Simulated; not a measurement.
# Zn2O3: one candidate structure

Where does Zn2O3 go from the start given, A-type sesquioxide type (P-3m1, No. 164)?

Computed with an electronic-structure code (DFT PBE, scalar-relativistic, plane waves, PAW, unless a step's input says otherwise).

1 further run of the same task is left out (set aside as unsound or not needed).

## 1. Starting point

It takes space group P-3m1 (No. 164, trigonal). Conventional cell: a = 3.328 Å, b = 3.328 Å, c = 5.178 Å, α = 90.00°, β = 90.00°, γ = 120.00°. Around Zn (site symmetry 3m) lie 7 O at 2.00 to 2.30 Å. O (site symmetry -3m) has 6 Zn at 2.30 Å as nearest neighbours. O (site symmetry 3m) has 4 Zn at 2.00 to 2.07 Å as nearest neighbours.

Structure file:

```cif
data_structure
_symmetry_space_group_name_H-M 'P 1'
_symmetry_Int_Tables_number 1
_cell_length_a 3.3279
_cell_length_b 3.3279
_cell_length_c 5.1777
_cell_angle_alpha 90.000
_cell_angle_beta 90.000
_cell_angle_gamma 120.000
_cell_volume 49.66
loop_
_atom_site_label
_atom_site_type_symbol
_atom_site_fract_x
_atom_site_fract_y
_atom_site_fract_z
_atom_site_occupancy
Zn1 Zn 0.33333 0.66667 0.24500 1
Zn2 Zn 0.66667 0.33333 0.75500 1
O1 O 0.00000 0.00000 0.00000 1
O2 O 0.33333 0.66667 0.64500 1
O3 O 0.66667 0.33333 0.35500 1
```

## 2. Probe: one point at the start

input.yaml

```yaml
crystal:
  lattice:
    - [3.3278967875, 0.0, 0.0]
    - [-1.6639483937, 2.8820431591, 0.0]
    - [0.0, 0.0, 5.1776668293]
  atoms:
    - { symbol: Zn, position: [0.3333333333, 0.6666666667, 0.245] }
    - { symbol: Zn, position: [0.6666666667, 0.3333333333, 0.755] }
    - { symbol: O, position: [0.0, 0.0, 0.0] }
    - { symbol: O, position: [0.3333333333, 0.6666666667, 0.645] }
    - { symbol: O, position: [0.6666666667, 0.3333333333, 0.355] }
basis:
  ecutwfc: 420
kpoints:
  mp_grid: { grid: [6, 6, 4] }
hamiltonian:
  xc: pbe
scf:
  occupations: { method: gaussian, width: 0.1 }
  lower_state_search: "off"
output:
  forces: true
  stress: true
  eigenvalues: true
```

Launch:

```sh
dft run input.yaml --threads 1 --pin off --max-ram 2560MiB --backend cpu --events-out ev --progress --plain --runs-dir out
```

What it wrote, cut to the lines that bear on the results:

```text
[...]
SCF converged after 10 iterations
Free energy (F): -8335.680663 eV
[...]
E sigma→0 (E₀):  -8335.660507 eV
Entropy (-TS):   -0.040313 eV (-8.063 meV/atom)
Fermi energy:    8.142444 eV
[...]
--- Forces (eV/Å), atoms counted from 1 ---
  atom   1  Zn     0.00000000     0.00000000    -0.25653651
  atom   2  Zn     0.00000000    -0.00000000     0.25653651
  atom   3  O      0.00000000     0.00000000     0.00000000
  atom   4  O      0.00000000    -0.00000000     0.83167460
  atom   5  O     -0.00000000     0.00000000    -0.83167460
[...]
--- Stress (GPa, compression-positive) ---
        5.013547      -0.000000       0.000000
       -0.000000       5.013547      -0.000000
        0.000000      -0.000000      11.594079
  P = ⅓ Tr σ = 7.2071 GPa (72.071 kbar)
--- Band table (eV; the first three rows and the last of 24) ---
  k-point 0: bands = ["-10.7290", "-8.5612", "-8.4454", "2.1581", "2.1581", "2.2263", "2.2759", "2.2759", "3.2670", "3.2670", "3.4011", "3.4011", "3.5351", "4.2321", "5.6889", "6.9784", "6.9784", "7.0448", "7.0448", "7.8162", "7.9435", "7.9435", "11.1614", "16.1042", "16.6672", "20.8603"]
[...]
```

Wall time 1.2 s (1 thread of Intel Xeon 6975P-C (Granite Rapids), shared host); peak memory 0.36 GiB.

From the probe: pressure 7.2 GPa, largest force 0.83 eV/Å, gap on this mesh none (metal). With stress or forces this large, a rough relaxation on a coarse mesh goes ahead of the careful one.

## 3. Coarse relaxation

input.yaml

```yaml
crystal:
  lattice:
    - [3.3278967875, 0.0, 0.0]
    - [-1.6639483937, 2.8820431591, 0.0]
    - [0.0, 0.0, 5.1776668293]
  atoms:
    - { symbol: Zn, position: [0.3333333333, 0.6666666667, 0.245] }
    - { symbol: Zn, position: [0.6666666667, 0.3333333333, 0.755] }
    - { symbol: O, position: [0.0, 0.0, 0.0], spin: 0.68 }
    - { symbol: O, position: [0.3333333333, 0.6666666667, 0.645], spin: 0.64 }
    - { symbol: O, position: [0.6666666667, 0.3333333333, 0.355], spin: 0.64 }
basis:
  ecutwfc: 420
kpoints:
  mp_grid: { grid: [6, 6, 4] }
hamiltonian:
  xc: pbe
scf:
  occupations: { method: gaussian, width: 0.1 }
  lower_state_search: "off"
output:
  forces: true
  stress: true
  eigenvalues: true
  populations: true
magnetization:
  spin_polarized: true
relax:
  adjacent_minimum: "off"
  f_tol: 0.04
  max_steps: 70
  cell: { stress_tol: 0.4 }
```

Launch:

```sh
dft run input.yaml --threads 1 --pin off --max-ram 2560MiB --backend cpu --events-out ev --progress --plain --runs-dir out
```

What it wrote:

```text
Warning: RAYON_NUM_THREADS=1 ignored (pool sized by the plan → 1); use --threads N
Engine: dft, x86_64-unknown-linux-gnu
Pseudopotentials: kind: paw
Pseudopotential: Zn, paw, valence charge 12, recommended cutoff 420 eV (normal), Zn.paw
Pseudopotential: O, paw, valence charge 6, recommended cutoff 420 eV (normal), O.paw
Functional definition: PBE
  parameter kappa = 0.804
  parameter beta = 0.06672455060314922
  exchange = pbe_x(kappa = kappa, mu = beta*pi^2/3)
  correlation = pbe_c(beta = beta)
Crystal: 5 atoms, lattice volume = 49.660 Å³
Basis set: ecut = 420 eV, 977 PW (Γ), exchange–correlation on 48×48×72 points (8 copies of the dense FFT grid, shifted against one another)
Bands: 27, of which v1, the nominal top of the filled ones, is band 21 counted from 1 (20 counted from 0)
Symmetry: 12 space group operations
Space group: P-3m1 (ITA 164), of the structure as read, at distance tolerance 3.7e-5 Å
Magnetic group: BNS 164.85 (UNI 1315), of the structure as read, at distance tolerance 3.7e-5 Å
k-points: 24 of 144
Non-local potential: Zn, projectors of the file, l = 0: 2, l = 1: 2, l = 2: 3, l = 3: 1
Non-local potential: O, projectors of the file, l = 0: 2, l = 1: 2, l = 2: 1
PAW form: soft (Blöchl's): semilocal exchange-correlation on the pseudo side does not see the compensation charge
PAW one-centre angular grid: Zn, 590 points (default); XC on 64 Gauss nodes
PAW one-centre angular grid: O, 110 points (default); XC on 64 Gauss nodes
Initial density: superposition of atomic densities (chi_scale 0.1, normalization cell, long waves kept (reshape's long-wave potential 0.08 eV rms))
Starting moments: Σ|m| = 1.96 μB on 3 of 5 sites
Initial wavefunctions: pseudopotential atomic-orbital guess
Functional: x = pbe(κ = 0.804, μ = 0.2195149727645171), c = pbe(β = 0.06672455060314922)
SCF iter   1: F=—  HF=-8337.123638 eV  |F-HF|=—  |Δ(HF+E_count)|=         —  Δρ=6.21e-2 (↑6.21e-2 ↓5.75e-2)  dr2=3.80e0  dr2_m=7.54e-2  M=1.998 μB ∫|m|=2.080 μB  β_m=1.00  ethr=3.10e-3  ⟨swp⟩=5.0  Hψ=5091  notcnv=0
preconditioner: auto → Kerker (q_TF=auto, 2.653 Å⁻¹)  [metal: Δε(μ)=0.064 eV  Ē_g=14.810 eV  σ=0.100 eV  W_gap=0.34  n_scr=22 (ndim 8)  ℏωp=34.1 eV  f_vac=0.002  D(μ)=2.14/eV (n_scr^D=22)]
spin=Collinear: Kerker preconditioning applied to the charge; magnetization (m = ρ↑ − ρ↓) channel mixes plain (no charge-response kernel on spin).
SCF iter   2: F=—  HF=-8336.222513 eV  |F-HF|=—  |Δ(HF+E_count)|=   9.01e-1  Δρ=3.34e-2 (↑3.34e-2 ↓2.84e-2)  dr2=1.07e0  dr2_m=1.44e-2  M=2.000 μB ∫|m|=2.137 μB  β_m=0.30  ethr=3.10e-3  ⟨swp⟩=2.0  Hψ=2764  notcnv=0  defer=60
SCF iter   3: F=—  HF=-8335.921285 eV  |F-HF|=—  |Δ(HF+E_count)|=   3.01e-1  Δρ=1.34e-2 (↑1.34e-2 ↓8.03e-3)  dr2=1.29e-1  dr2_m=2.00e-2  M=2.000 μB ∫|m|=2.144 μB  β_m=0.30  ethr=2.56e-3  ⟨swp⟩=2.8  Hψ=2554  notcnv=0  defer=56
SCF iter   4: F=—  HF=-8335.862520 eV  |F-HF|=—  |Δ(HF+E_count)|=   5.88e-2  Δρ=7.69e-3 (↑7.69e-3 ↓6.56e-3)  dr2=4.29e-2  dr2_m=1.39e-2  M=2.000 μB ∫|m|=2.149 μB  β_m=0.30  ethr=3.08e-4  ⟨swp⟩=2.0  Hψ=2549  notcnv=0  defer=54
SCF iter   5: F=—  HF=-8335.898870 eV  |F-HF|=—  |Δ(HF+E_count)|=   3.63e-2  Δρ=1.04e-2 (↑2.83e-3 ↓1.04e-2)  dr2=2.69e-2  dr2_m=1.38e-2  M=2.000 μB ∫|m|=2.153 μB  β_m=0.30  ethr=1.02e-4  ⟨swp⟩=2.0  Hψ=2315  notcnv=0  defer=54
SCF iter   6: F=—  HF=-8335.892131 eV  |F-HF|=—  |Δ(HF+E_count)|=   6.74e-3  Δρ=4.36e-3 (↑3.57e-3 ↓4.36e-3)  dr2=4.93e-3  dr2_m=6.28e-3  M=2.000 μB ∫|m|=2.156 μB  β_m=0.30  ethr=6.41e-5  ⟨swp⟩=1.0  Hψ=1685  notcnv=0  defer=54
SCF iter   7: F=—  HF=-8335.892731 eV  |F-HF|=—  |Δ(HF+E_count)|=   6.00e-4  Δρ=4.36e-3 (↑4.36e-3 ↓1.58e-3)  dr2=3.12e-3  dr2_m=3.06e-3  M=2.000 μB ∫|m|=2.159 μB  β_m=0.30  ethr=1.17e-5  ⟨swp⟩=2.0  Hψ=2003  notcnv=0  defer=54
SCF iter   8: F=—  HF=-8335.894775 eV  |F-HF|=—  |Δ(HF+E_count)|=   2.04e-3  Δρ=2.19e-3 (↑2.19e-3 ↓2.19e-3)  dr2=6.38e-4  dr2_m=2.04e-3  M=2.000 μB ∫|m|=2.161 μB  β_m=0.30  ethr=7.43e-6  ⟨swp⟩=2.0  Hψ=2088  notcnv=0  defer=54
SCF iter   9: F=—  HF=-8335.896173 eV  |F-HF|=—  |Δ(HF+E_count)|=   1.40e-3  Δρ=1.59e-3 (↑1.43e-3 ↓1.59e-3)  dr2=3.39e-4  dr2_m=9.42e-4  M=2.000 μB ∫|m|=2.162 μB  β_m=0.30  ethr=1.52e-6  ⟨swp⟩=2.1  Hψ=2043  notcnv=0  defer=54
SCF iter  10: F=—  HF=-8335.896561 eV  |F-HF|=—  |Δ(HF+E_count)|=   3.88e-4  Δρ=1.18e-3 (↑1.18e-3 ↓7.24e-4)  dr2=1.24e-4  dr2_m=4.00e-4  M=2.000 μB ∫|m|=2.164 μB  β_m=0.30  ethr=8.08e-7  ⟨swp⟩=2.0  Hψ=2202  notcnv=0  defer=54
Mixer restart at iter 10: flushing history
spin-set hold released at iteration 10 (site moments contracting): the magnetisation degrees of freedom join the quasi-Newton model from the next iteration; the mixer history was flushed
SCF iter  11: F=—  HF=-8335.896530 eV  |F-HF|=—  |Δ(HF+E_count)|=   3.10e-5  Δρ=9.52e-4 (↑9.52e-4 ↓5.30e-4)  dr2=1.47e-4  dr2_m=2.27e-4  M=2.000 μB ∫|m|=2.165 μB  β_m=0.57  ethr=2.96e-7  ⟨swp⟩=2.0  Hψ=2081  notcnv=0  defer=54
SCF iter  12: F=—  HF=-8335.896599 eV  |F-HF|=—  |Δ(HF+E_count)|=   6.88e-5  Δρ=4.68e-4 (↑2.93e-4 ↓4.68e-4)  dr2=1.10e-4  dr2_m=3.25e-5  M=2.000 μB ∫|m|=2.167 μB  β_m=0.53  ethr=2.96e-7  ⟨swp⟩=2.0  Hψ=2140  notcnv=0  defer=54
SCF iter  13: F=—  HF=-8335.896577 eV  |F-HF|=—  |Δ(HF+E_count)|=   2.15e-5  Δρ=1.66e-4 (↑5.70e-5 ↓1.66e-4)  dr2=2.06e-5  dr2_m=2.88e-6  M=2.000 μB ∫|m|=2.168 μB  β_m=0.77  ethr=2.63e-7  ⟨swp⟩=2.0  Hψ=2100  notcnv=0  defer=54
SCF iter  14: F=—  HF=-8335.896700 eV  |F-HF|=—  |Δ(HF+E_count)|=   1.23e-4  Δρ=8.94e-5 (↑4.77e-5 ↓8.94e-5)  dr2=7.18e-6  dr2_m=3.82e-7  M=2.000 μB ∫|m|=2.168 μB  β_m=0.73  ethr=4.91e-8  ⟨swp⟩=2.0  Hψ=2042  notcnv=0  defer=54
SCF iter  15: F=—  HF=-8335.896698 eV  |F-HF|=—  |Δ(HF+E_count)|=   2.37e-6  Δρ=1.74e-5 (↑1.74e-5 ↓1.53e-5)  dr2=1.40e-6  dr2_m=8.02e-9  M=2.000 μB ∫|m|=2.168 μB  β_m=0.76  ethr=1.71e-8  ⟨swp⟩=2.0  Hψ=2061  notcnv=0  defer=54
SCF iter  16: F=—  HF=-8335.896698 eV  |F-HF|=—  |Δ(HF+E_count)|=   7.80e-8  Δρ=1.17e-5 (↑9.26e-6 ↓1.17e-5)  dr2=5.28e-7  dr2_m=6.57e-9  M=2.000 μB ∫|m|=2.168 μB  β_m=0.88  ethr=3.34e-9  ⟨swp⟩=2.0  Hψ=2148  notcnv=0  defer=54
SCF iter  17: F=—  HF=-8335.896698 eV  |F-HF|=—  |Δ(HF+E_count)|=   3.55e-9  Δρ=4.87e-6 (↑4.87e-6 ↓4.46e-6)  dr2=1.13e-7  dr2_m=4.94e-10  M=2.000 μB ∫|m|=2.168 μB  β_m=0.88  ethr=1.26e-9  ⟨swp⟩=2.1  Hψ=2124  notcnv=0  defer=54
SCF iter  18: F=-8335.896698 eV  HF=-8335.896698 eV  |F-HF|=4.42e-10  |Δ(HF+E_count)|=   4.30e-9  Δρ=3.19e-6 (↑1.24e-6 ↓3.19e-6)  dr2=7.30e-9  dr2_m=1.20e-9  M=2.000 μB ∫|m|=2.168 μB  ethr=2.38e-10  ⟨swp⟩=8.5  Hψ=5139  notcnv=0
SCF 1 converged in 18 iterations: F = -8335.896698 eV  dr2 = 7.30e-9
relax step   1: F+E_penalty+E_count = -8335.89669804 eV  Δ(F+E_penalty+E_count) = +0.000e0 eV  max|allowed force component| = 9.500e-1 eV/Å  Δτ_max = 0.0000 Å  P = +8.456 GPa  Ω = 49.660 Å³  (18 SCF iters, dr2 threshold 1.00e-7 eV, accepted)
[... from here on, the SCF cycles and remarks between the steps are left out ...]
relax step   2: F+E_penalty+E_count = -8335.99958106 eV  Δ(F+E_penalty+E_count) = -1.029e-1 eV  max|allowed force component| = 7.199e-1 eV/Å  Δτ_max = 0.0210 Å  P = +3.362 GPa  Ω = 51.265 Å³  energy of the carried Pulay correction = -8.933e-3 eV  (9 SCF iters, dr2 threshold 5.00e-7 eV, accepted)
relax step   3: F+E_penalty+E_count = -8336.09390483 eV  Δ(F+E_penalty+E_count) = -9.432e-2 eV  max|allowed force component| = 2.030e-1 eV/Å  Δτ_max = 0.0603 Å  P = -0.136 GPa  Ω = 52.728 Å³  energy of the carried Pulay correction = -1.683e-2 eV  (9 SCF iters, dr2 threshold 5.00e-7 eV, accepted)
relax step   4: F+E_penalty+E_count = -8336.13617135 eV  Δ(F+E_penalty+E_count) = -4.227e-2 eV  max|allowed force component| = 7.031e-2 eV/Å  Δτ_max = 0.0400 Å  P = +0.082 GPa  Ω = 52.729 Å³  energy of the carried Pulay correction = -1.684e-2 eV  (9 SCF iters, dr2 threshold 5.00e-7 eV, accepted)
relax step   5: F+E_penalty+E_count = -8336.14058262 eV  Δ(F+E_penalty+E_count) = -4.411e-3 eV  max|allowed force component| = 9.053e-2 eV/Å  Δτ_max = 0.0450 Å  P = -1.022 GPa  Ω = 53.098 Å³  energy of the carried Pulay correction = -1.879e-2 eV  (9 SCF iters, dr2 threshold 5.00e-7 eV, accepted)
relax step   6: F+E_penalty+E_count = -8336.14390404 eV  Δ(F+E_penalty+E_count) = -3.321e-3 eV  max|allowed force component| = 2.712e-2 eV/Å  Δτ_max = 0.0143 Å  P = +0.081 GPa  Ω = 52.861 Å³  energy of the carried Pulay correction = -1.754e-2 eV  (8 SCF iters, dr2 threshold 5.00e-7 eV, accepted)
relax step   7: F+E_penalty+E_count = -8336.19798287 eV  Δ(F+E_penalty+E_count) = -5.408e-2 eV  max|allowed force component| = 3.148e-2 eV/Å  Δτ_max = 0.0000 Å  P = +1.327 GPa  Ω = 52.861 Å³  stress off target by 2.92e0 GPa  SCF on the basis re-selected at this cell (its energy is not comparable with the rows above)  (9 SCF iters)
relax step   8: F+E_penalty+E_count = -8336.21792300 eV  Δ(F+E_penalty+E_count) = -1.994e-2 eV  max|allowed force component| = 1.287e-2 eV/Å  Δτ_max = 0.0367 Å  P = +0.700 GPa  Ω = 53.568 Å³  energy of the carried Pulay correction = -3.249e-3 eV  (9 SCF iters, dr2 threshold 5.00e-7 eV, accepted)
relax step   9: F+E_penalty+E_count = -8336.22166631 eV  Δ(F+E_penalty+E_count) = -3.743e-3 eV  max|allowed force component| = 2.616e-2 eV/Å  Δτ_max = 0.0260 Å  P = +0.138 GPa  Ω = 54.243 Å³  energy of the carried Pulay correction = -6.772e-3 eV  (9 SCF iters, dr2 threshold 5.00e-7 eV, accepted)
relax step  10: F+E_penalty+E_count = -8336.23793263 eV  Δ(F+E_penalty+E_count) = -1.627e-2 eV  max|allowed force component| = 2.588e-2 eV/Å  Δτ_max = 0.0000 Å  P = +0.356 GPa  Ω = 54.243 Å³  stress off target by 1.13e0 GPa  SCF on the basis re-selected at this cell (its energy is not comparable with the rows above)  (8 SCF iters)
relax step  11: F+E_penalty+E_count = -8336.24419314 eV  Δ(F+E_penalty+E_count) = -6.261e-3 eV  max|allowed force component| = 4.258e-2 eV/Å  Δτ_max = 0.0470 Å  P = +0.707 GPa  Ω = 54.934 Å³  energy of the carried Pulay correction = -3.218e-3 eV  (9 SCF iters, dr2 threshold 5.00e-7 eV, accepted)
relax step  12: F+E_penalty+E_count = -8336.24234505 eV  Δ(F+E_penalty+E_count) = +1.848e-3 eV  max|allowed force component| = 2.332e-2 eV/Å  Δτ_max = 0.0062 Å  P = -0.059 GPa  Ω = 55.458 Å³  energy of the carried Pulay correction = -6.203e-3 eV  (8 SCF iters, dr2 threshold 5.00e-7 eV, accepted)
relax step  13: F+E_penalty+E_count = -8336.25253333 eV  Δ(F+E_penalty+E_count) = -1.019e-2 eV  max|allowed force component| = 2.399e-2 eV/Å  Δτ_max = 0.0000 Å  P = +0.023 GPa  Ω = 55.458 Å³  stress off target by 3.04e-1 GPa  SCF on the basis re-selected at this cell (its energy is not comparable with the rows above)  (9 SCF iters)
basis re-selected at this cell: Δ(F+E_penalty+E_count) = -1.019e-2 eV, ΔP = +0.083 GPa vs the last step (what re-selecting the basis moved, of the pressure what is left beyond the Pulay correction that the steps carried, after the strain that the cell walked since its last selection, with what the two solves' SCF thresholds leave and, on support functions, any second-order correction that the steps lacked; it is no measure of the basis error at this ecutwfc). This SCF's stress stands 3.04e-1 GPa from its target on what of the cell is left free (relax.cell.stress_tol is 4.00e-1 GPa) and its largest allowed force component is 2.40e-2 eV/Å (relax.f_tol is 4.00e-2 eV/Å): within both
SCF converged after 9 iterations
Magnetization: 2.0000 μB (22.0000 up, 20.0000 down)
Absolute magnetization: 2.1694 μB (∫|ρ↑−ρ↓|, with the PAW one-centre terms)
Spin contamination: 0.0092 ħ² per cell (⟨S²⟩ above its minimum at these occupations)
Per-site moments (μB) at R_I (Å): [(0.11852406118596684, 0.8085500665794071), (0.11852406118596653, 0.8085500665794072), (0.6029535970134534, 0.94120902110677), (0.545193454083323, 0.8085500665794072), (0.545193454083323, 0.8085500665794071)]
Free energy (F): -8336.252533 eV
Harris-Foulkes:  -8336.252533 eV  (|F-HF|=3.09e-11)
Internal energy: -8336.237347 eV  (E = F + TS)
E sigma→0 (E₀):  -8336.244940 eV
Entropy (-TS):   -0.015186 eV (-3.037 meV/atom)
Fermi energy:    6.416092 eV
--- Per-component energies (eV) ---
  E_band       = 30.659859
  E_kinetic    = 777.969137
  E_local      = -4346.026548  (includes V_loc(G=0)·N_el)
  E_nonlocal   = 1377.774770
  E_hartree    = 1752.593193
  E_xc         = -491.547004
  E_vxc        = -381.080516  (∫ρ·V_xc dr)
  E_paw        = -4131.063354  (= ΣΔE_a)
  E_vpaw       = -903.170573  (= ΣTr[D̂ρ^β])
  E_aug_tail   = 0.006445  (compensation charges beyond the density's cutoff)
  E_ewald      = -3275.943986
  E_smearing   = -0.015186  (= −TS)
  E_closure    = -0.000000  (closes the sum)
  Σ components = -8336.252533   (vs F -8336.252533, Δ=0.00e0)
--- Forces (eV/Å), atoms counted from 1 ---
  atom   1  Zn    -0.00000000     0.00000000    -0.02398797
  atom   2  Zn     0.00000000    -0.00000000     0.02398797
  atom   3  O      0.00000000    -0.00000000     0.00000000
  atom   4  O      0.00000000     0.00000000     0.00050134
  atom   5  O     -0.00000000    -0.00000000    -0.00050134
  max |Σ_I F_I| component: 9.25e-18 eV/Å
--- Stress (GPa, compression-positive) ---
       -0.116639       0.000000       0.000000
        0.000000      -0.116639       0.000000
        0.000000       0.000000       0.303712
  P = ⅓ Tr σ = 0.0235 GPa (0.235 kbar)
--- Band table (eV; the first three rows and the last of 48) ---
  k-point 0 ↑: bands = ["-12.1618", "-11.1506", "-10.6410", "0.2988", "0.2988", "0.4833", "0.4833", "0.8290", "0.8797", "1.5450", "1.5450", "1.6323", "1.6323", "2.6925", "3.6942", "4.8436", "4.8436", "5.7887", "5.7887", "5.8046", "6.1432", "6.1432", "9.4851", "12.9523", "13.6642", "19.3356", "19.9471"]
[... 3 lines left out ...]
--- Relaxed structure (10 steps of the walk, 10 accepted, 3 SCFs on fresh bases) ---
  F+E_penalty+E_count = -8336.25253333 eV   max|allowed force component| = 2.399e-2 eV/Å   (the final SCF, on the basis selected at the relaxed cell)
  cell:  # Å, volume = 55.4577 Å³
    - [3.1738333369563425, -2.7531111513166518e-11, 3.353095103918879e-17]
    - [-1.5869166684543285, 2.7486202971958944, -3.353095103918879e-17]
    - [5.2168713165373386e-17, -3.011962058990806e-17, 6.357152521468115]
  atoms:
    - { symbol: Zn, position: [0.3333333333333333, 0.6666666666666666, 0.21386872170901225] }
    - { symbol: Zn, position: [0.6666666666666667, 0.3333333333333333, 0.7861312782909881] }
    - { symbol: O, position: [-1.0256232914028408e-34, -1.1638715318569394e-34, -5.360633762404787e-19] }
    - { symbol: O, position: [0.3333333333333333, 0.6666666666666666, 0.6766572887371969] }
    - { symbol: O, position: [0.6666666666666667, 0.3333333333333333, 0.32334271126280334] }
--- Löwdin populations: 5 sites ---
  site symbol       q [e]    m [muB]
     0     Zn     10.4632     0.0710
     1     Zn     10.4632     0.0710
     2      O      6.9299     0.6335
     3      O      6.9183     0.6317
     4      O      6.9183     0.6317
  spilling = 0.007314 (of n_electrons = 42.000000)
```

It took 29 s on 1 thread of Intel Xeon 6975P-C (Granite Rapids), shared host; peak memory 0.4 GiB.

Relaxation path:

```
step  E - E(step 1) (eV/cell)  largest force component (eV/Å)  pressure (GPa)  volume (Å³)
   1                   0.0000                          0.9500            8.46        49.66
   2                  -0.1029                          0.7199            3.36        51.26
   3                  -0.1972                          0.2030           -0.14        52.73
   4                  -0.2395                          0.0703            0.08        52.73
   5                  -0.2439                          0.0905           -1.02        53.10
   6                  -0.2472                          0.0271            0.08        52.86
   7                  -0.3013                          0.0315            1.33        52.86
   8                  -0.3212                          0.0129            0.70        53.57
   9                  -0.3250                          0.0262            0.14        54.24
  10                  -0.3412                          0.0259            0.36        54.24
  11                  -0.3475                          0.0426            0.71        54.93
  12                  -0.3456                          0.0233           -0.06        55.46
  13                  -0.3558                          0.0240            0.02        55.46
```

Step 1 is the start. Steps 7, 10, 13 each repeat the geometry before them on a plane-wave basis chosen anew, so the energy can jump there without any move. The walk judges its steps with a correction for the finite basis (Pulay term) that this column leaves out, so accepted steps can climb here and lower ones be refused.

|  | before | after | change |
| --- | --- | --- | --- |
| a (Å) | 3.328 | 3.174 | -4.6 % |
| b (Å) | 3.328 | 3.174 | -4.6 % |
| c (Å) | 5.178 | 6.357 | +22.8 % |
| volume (Å³/atom) | 9.93 | 11.09 | +11.7 % |
| shortest distance (Å) | 2.004 | 1.960 | -2.2 % |
| space group (0.01 Å) | P-3m1 | P-3m1 | same |

The end holds layers, chains or molecules that no bond joins, and this functional has no dispersion term, so the space between them comes out too large.

The run keeps the 12 symmetry operations of the start, so it could not have lowered the symmetry.

Per atom:

```
atom  moment in the atom's sphere (μB)  Löwdin electrons
 Zn1                              0.12             10.46
 Zn2                              0.12             10.46
  O3                              0.60              6.93
  O4                              0.55              6.92
  O5                              0.55              6.92
```

The Löwdin counts miss 0.31 of the 42 electrons, which the atomic orbitals do not span, so they are no charges.

[end of part 1 of 2]
